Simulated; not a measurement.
# Sr2NCl: the cost of one run

Computed with an electronic-structure code (DFT LDA, scalar-relativistic, plane waves, PAW, unless a step's input says otherwise).

### 1 The structure to begin with

The structure is trigonal, space group R-3m (No. 166). The conventional cell has a = 3.889 Å, b = 3.889 Å, c = 20.898 Å, α = 90.00°, β = 90.00°, γ = 120.00°. Around Sr (site symmetry 3m) lie 3 N at 2.61 Å and 3 Cl at 3.10 Å. N (site symmetry -3m) has 6 Sr at 2.61 Å in its first shell of neighbours. Cl (site symmetry -3m) has 6 Sr at 3.10 Å in its first shell of neighbours.

Coordinates:

```xyz
4
Lattice="1.9443 1.1225 6.9659 -1.9443 1.1225 6.9659 0.0000 -2.2451 6.9659" Properties=species:S:1:pos:R:3 pbc="T T T"
Sr    0.0000    0.0000    4.8232
Sr    0.0000    0.0000   16.0745
N     0.0000    0.0000   10.4489
Cl    0.0000    0.0000    0.0000
```

The cell is taken as given, not relaxed at this level.

### 2 Next: biaxial against axial strain

The cell is strained by p along both x and y and by q along z, with fractional coordinates fixed.

### 3 At p = -0.080, q = -0.080

File input.yaml:

```yaml
crystal:
  lattice:
    - [1.7887547282, 1.0327380238, 6.408628]
    - [-1.7887547282, 1.0327380238, 6.408628]
    - [0.0, -2.0654760477, 6.408628]
  atoms:
    - { symbol: Sr, position: [0.2308, 0.2308, 0.2308] }
    - { symbol: Sr, position: [0.7692, 0.7692, 0.7692] }
    - { symbol: "N", position: [0.5, 0.5, 0.5] }
    - { symbol: Cl, position: [0.0, 0.0, 0.0] }
basis:
  ecutwfc: 420
kpoints:
  mp_grid: { grid: [12, 12, 12] }
hamiltonian:
  xc: lda
scf:
  occupations: { method: gaussian, width: 0.05 }
output:
  forces: true
  stress: true
  eigenvalues: true
```

Started as:

```console
> dft run input.yaml --threads 1 --pin off --max-ram 2560MiB --backend cpu --events-out ev --progress --plain --runs-dir out
```

Q: Estimate wall time and peak memory on 1 thread of Arm Neoverse V1, shared host.

About 14 s, with a peak of 0.45 GiB.
